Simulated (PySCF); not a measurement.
# Solver options tried on GaI, part 3 of 3

PySCF 2.14.0; each run moves one setting of the base script, with the edits that it forces. Earlier steps stand in the parts before.

## 7. Damping 0.2

Run 5 changes damping: none → 0.2.

The input, input.py:

```python
from pyscf import gto, scf, mcscf

mol = gto.M(
    atom='Ga 0 0 0; I 0 0 2.641',
    basis='lanl2dz',
    ecp={'Ga': 'lanl2dz', 'I': 'lanl2dz'},
    charge=0,
    spin=0,
    verbose=4,
)
mf = scf.RHF(mol)
mf.damp = 0.2
mf.diis_start_cycle = 8
mf.kernel()
mc = mcscf.CASCI(mf, 2, 2)
mc.kernel()
mc.analyze()
mf.dip_moment()
print('orbital energies (hartree):', mf.mo_energy[..., max(0, mol.nelec[1]-3):mol.nelec[0]+3].round(4))
```

Run with:

```console
OMP_NUM_THREADS=1 python input.py
```

The log of the run:

```text
[... 23 set-up lines left out, the same as in an earlier log ...]
damping factor = 0.2
[... 12 set-up lines left out, the same as in an earlier log ...]
init E= 0.213151972443391
  HOMO = -0.0751665436908606  LUMO = 0.101218907352291  gap/eV = 4.79969
cycle= 1 E= -13.1587381747078  delta_E= -13.4  |g|= 0.463  |ddm|= 4.15
  HOMO = -0.273961326793641  LUMO = 0.0128490990094261  gap/eV = 7.80451
cycle= 2 E= -13.1879514452393  delta_E= -0.0292  |g|= 0.105  |ddm|= 0.343
  HOMO = -0.32087386028723  LUMO = 0.00760363766860902  gap/eV = 8.93833
cycle= 3 E= -13.189213945563  delta_E= -0.00126  |g|= 0.0258  |ddm|= 0.0738
  HOMO = -0.327950365397852  LUMO = 0.00924838438145287  gap/eV = 9.17565
cycle= 4 E= -13.1893378815462  delta_E= -0.000124  |g|= 0.00706  |ddm|= 0.0238
  HOMO = -0.328619019992186  LUMO = 0.0103399790638214  gap/eV = 9.22354
cycle= 5 E= -13.1893561911547  delta_E= -1.83e-05  |g|= 0.0024  |ddm|= 0.00899
  HOMO = -0.328502704178379  LUMO = 0.0108116318126487  gap/eV = 9.23321
cycle= 6 E= -13.1893601562408  delta_E= -3.97e-06  |g|= 0.00106  |ddm|= 0.00401
  HOMO = -0.32838352521413  LUMO = 0.010996729524053  gap/eV = 9.23501
cycle= 7 E= -13.1893612818449  delta_E= -1.13e-06  |g|= 0.000552  |ddm|= 0.00207
  HOMO = -0.328301553592209  LUMO = 0.0110872391148908  gap/eV = 9.23524
cycle= 8 E= -13.189361712266  delta_E= -4.3e-07  |g|= 0.000256  |ddm|= 0.00145
  HOMO = -0.328269766764068  LUMO = 0.0111109083602347  gap/eV = 9.23502
cycle= 9 E= -13.1893618158461  delta_E= -1.04e-07  |g|= 0.000127  |ddm|= 0.000704
  HOMO = -0.328244099379244  LUMO = 0.0111264636943221  gap/eV = 9.23474
cycle= 10 E= -13.1893618506644  delta_E= -3.48e-08  |g|= 6.26e-06  |ddm|= 0.000686
  HOMO = -0.328244216194547  LUMO = 0.0111252852791623  gap/eV = 9.23471
cycle= 11 E= -13.1893618507211  delta_E= -5.67e-11  |g|= 2.65e-07  |ddm|= 2.7e-05
  HOMO = -0.32824412187833  LUMO = 0.0111253427917399  gap/eV = 9.23471
Extra cycle  E= -13.1893618507212  delta_E= -6.04e-14  |g|= 7.44e-08  |ddm|= 6.63e-07
converged SCF energy = -13.1893618507212

******** <class 'pyscf.mcscf.casci.CASCI'> ********
CAS (1e+1e, 2o), ncore = 4, nvir = 10
natorb = False
canonicalization = True
sorting_mo_energy = False
******** <class 'pyscf.fci.direct_spin1.FCISolver'> ********
max. cycles = 200
conv_tol = 1e-08
davidson only = False
linear dependence = 1e-12
level shift = 0.001
max iter space = 12
nroots = 1
pspace_size = 400
spin = None
Density matrix diagonal elements [1.9935058 0.0064942]
CASCI converged
CASCI E = -13.1905540369704  E(CI) = -0.941006483391080  S^2 = 0.0000000
Natural occ [1.9935058 0.0064942]
Natural orbital (expansion on meta-Lowdin AOs) in CAS space
               #1        #2
0 Ga 4s          0.41776  -0.00000
0 Ga 5s          0.33593  -0.00000
0 Ga 4px        -0.00000  -0.01909
0 Ga 4py         0.00000   0.79760
0 Ga 4pz        -0.50253  -0.00000
0 Ga 5px         0.00000  -0.01330
0 Ga 5py        -0.00000   0.55573
0 Ga 5pz        -0.12003  -0.00000
1 I 5s           0.05034   0.00000
1 I 6s           0.06849  -0.00000
1 I 5px          0.00000   0.00519
1 I 5py         -0.00000  -0.21679
1 I 5pz          0.64148  -0.00000
1 I 6px          0.00000   0.00206
1 I 6py          0.00000  -0.08616
1 I 6pz          0.16418  -0.00000
<mo_coeff-mcscf|mo_coeff-hf>  1      1        0.99999993
<mo_coeff-mcscf|mo_coeff-hf>  2      2        0.99999993
<mo_coeff-mcscf|mo_coeff-hf>  3      4        0.97119555
<mo_coeff-mcscf|mo_coeff-hf>  4      3        0.97119555
<mo_coeff-mcscf|mo_coeff-hf>  5      5        1.00000000
<mo_coeff-mcscf|mo_coeff-hf>  6      6        1.00000000
<mo_coeff-mcscf|mo_coeff-hf>  7      7        0.99999999
<mo_coeff-mcscf|mo_coeff-hf>  8      8        0.99999998
<mo_coeff-mcscf|mo_coeff-hf>  9      9        0.99999999
<mo_coeff-mcscf|mo_coeff-hf>  10     10       0.98202835
<mo_coeff-mcscf|mo_coeff-hf>  11     11       0.98202835
<mo_coeff-mcscf|mo_coeff-hf>  12     12       0.99751992
<mo_coeff-mcscf|mo_coeff-hf>  13     13       0.99751993
<mo_coeff-mcscf|mo_coeff-hf>  14     14       1.00000000
<mo_coeff-mcscf|mo_coeff-hf>  15     15       1.00000000
<mo_coeff-mcscf|mo_coeff-hf>  16     16       1.00000000
** Largest CI components **
  [alpha occ-orbitals] [beta occ-orbitals]            CI coefficient
  [0]                  [0]                             0.998375128963
 ** Mulliken pop on meta-lowdin orthogonal AOs  **
 ** Mulliken pop  **
pop of  0 Ga 4s           1.28605
pop of  0 Ga 5s           0.61247
pop of  0 Ga 4px          0.08295
pop of  0 Ga 4py          0.08708
pop of  0 Ga 4pz          0.61496
pop of  0 Ga 5px          0.02683
pop of  0 Ga 5py          0.02883
pop of  0 Ga 5pz          0.05341
pop of  1 I 5s            1.65916
pop of  1 I 6s            0.24970
pop of  1 I 5px           1.63530
pop of  1 I 5py           1.63561
pop of  1 I 5pz           1.37411
pop of  1 I 6px           0.25492
pop of  1 I 6py           0.25497
pop of  1 I 6pz           0.14364
 ** Mulliken atomic charges  **
charge of    0Ga =      0.20742
charge of    1I =     -0.20742
Mulliken spin population analysis on meta-Lowdin AOs:
 ** Mulliken pop on meta-lowdin orthogonal AOs  **
 ** Mulliken pop  **
pop of  0 Ga 4s          -0.00000
pop of  0 Ga 5s          -0.00000
pop of  0 Ga 4px          0.00000
pop of  0 Ga 4py          0.00000
pop of  0 Ga 4pz          0.00000
pop of  0 Ga 5px         -0.00000
pop of  0 Ga 5py         -0.00000
pop of  0 Ga 5pz          0.00000
pop of  1 I 5s            0.00000
pop of  1 I 6s           -0.00000
pop of  1 I 5px           0.00000
pop of  1 I 5py           0.00000
pop of  1 I 5pz           0.00000
pop of  1 I 6px          -0.00000
pop of  1 I 6py           0.00000
pop of  1 I 6pz           0.00000
 ** Mulliken atomic charges  **
charge of    0Ga =      3.00000
charge of    1I =      7.00000
spop of 0 Ga 4s        -0.00000
spop of 0 Ga 5s        -0.00000
spop of 0 Ga 4px        0.00000
spop of 0 Ga 4py        0.00000
spop of 0 Ga 4pz        0.00000
spop of 0 Ga 5px       -0.00000
spop of 0 Ga 5py       -0.00000
spop of 0 Ga 5pz        0.00000
spop of 1 I 5s          0.00000
spop of 1 I 6s         -0.00000
spop of 1 I 5px         0.00000
spop of 1 I 5py         0.00000
spop of 1 I 5pz         0.00000
spop of 1 I 6px        -0.00000
spop of 1 I 6py         0.00000
spop of 1 I 6pz         0.00000
Mulliken atomic spins:
spin of  0Ga =      0.00000
spin of  1I =      0.00000
Dipole moment(X, Y, Z, Debye):  0.00000,  0.00000, -4.14939
orbital energies (hartree): [-0.3572 -0.3572 -0.3282  0.0111  0.0111  0.0875]
```

It took 1.1 s on 1 thread of Intel Xeon Platinum 8259CL at 2.50GHz, shared host.

Result: E(SCF) = -13.189362 Eh (no change), 11 cycles, E(CAS) − E(SCF) = -0.00119 Eh, μ = 4.15 D (of the SCF density).

The script also starts DIIS later, which adds to the count of cycles.

Natural occupations of the active orbitals: 1.99, 0.01. All lie within 0.1 of a whole number.

## 8. Comparison

This closing draws on all 3 parts.

```csv
run,E(SCF) (hartree),from base (eV),cycles,gap (eV),SCF dipole (D),after the SCF
base,-13.189362,0,8,9.23,4.15,CASCI correlation -0.032 eV
level shift 0.5 hartree,-13.189362,0.0000,18,9.23,4.15,CASCI correlation -0.032 eV
damping 0.8,-13.189362,0.0000,14,9.23,4.15,CASCI correlation -0.032 eV
level shift 1 hartree,-13.189362,0.0000,30,9.23,4.15,CASCI correlation -0.032 eV
initial guess core,-13.189362,0.0000,8,9.23,4.15,CASCI correlation -0.032 eV
damping 0.2,-13.189362,0.0000,11,9.23,4.15,CASCI correlation -0.032 eV
```

Wall time on 1 thread of Intel Xeon Platinum 8259CL at 2.50GHz, shared host, start-up included: base 1.1 s; level shift 0.5 hartree 1.1 s; damping 0.8 1.2 s; level shift 1 hartree 1.8 s; initial guess core 1.1 s; damping 0.2 1.1 s.

Distance from each run's final energy (log10 hartree) by cycle:

```csv
run,cycle 1,cycle 2,cycle 3,cycle 5,cycle 8,cycle 12
base,-1.5,-3.1,-4.2,-6.3,< -11,done
level shift 0.5 hartree,-0.6,-1.5,-2.1,-3.1,-4.5,-6.5
damping 0.8,-1.5,-1.7,-1.9,-2.3,-4.2,-8.7
level shift 1 hartree,-0.4,-0.9,-1.4,-2.1,-2.9,-4.1
initial guess core,-1.5,-3.1,-4.2,-6.3,< -11,done
damping 0.2,-1.5,-2.9,-3.8,-5.2,-6.9,done
```

What this shows: The SCF energy stays the same, to the digits that matter, with level shift 0.5 hartree or damping 0.8 or level shift 1 hartree or initial guess core or damping 0.2. PySCF falls back to minao for a guess that it doesn't know or can't read, so that run repeats the base. The base needs 8 cycles and the run with level shift 1 hartree needs 30.
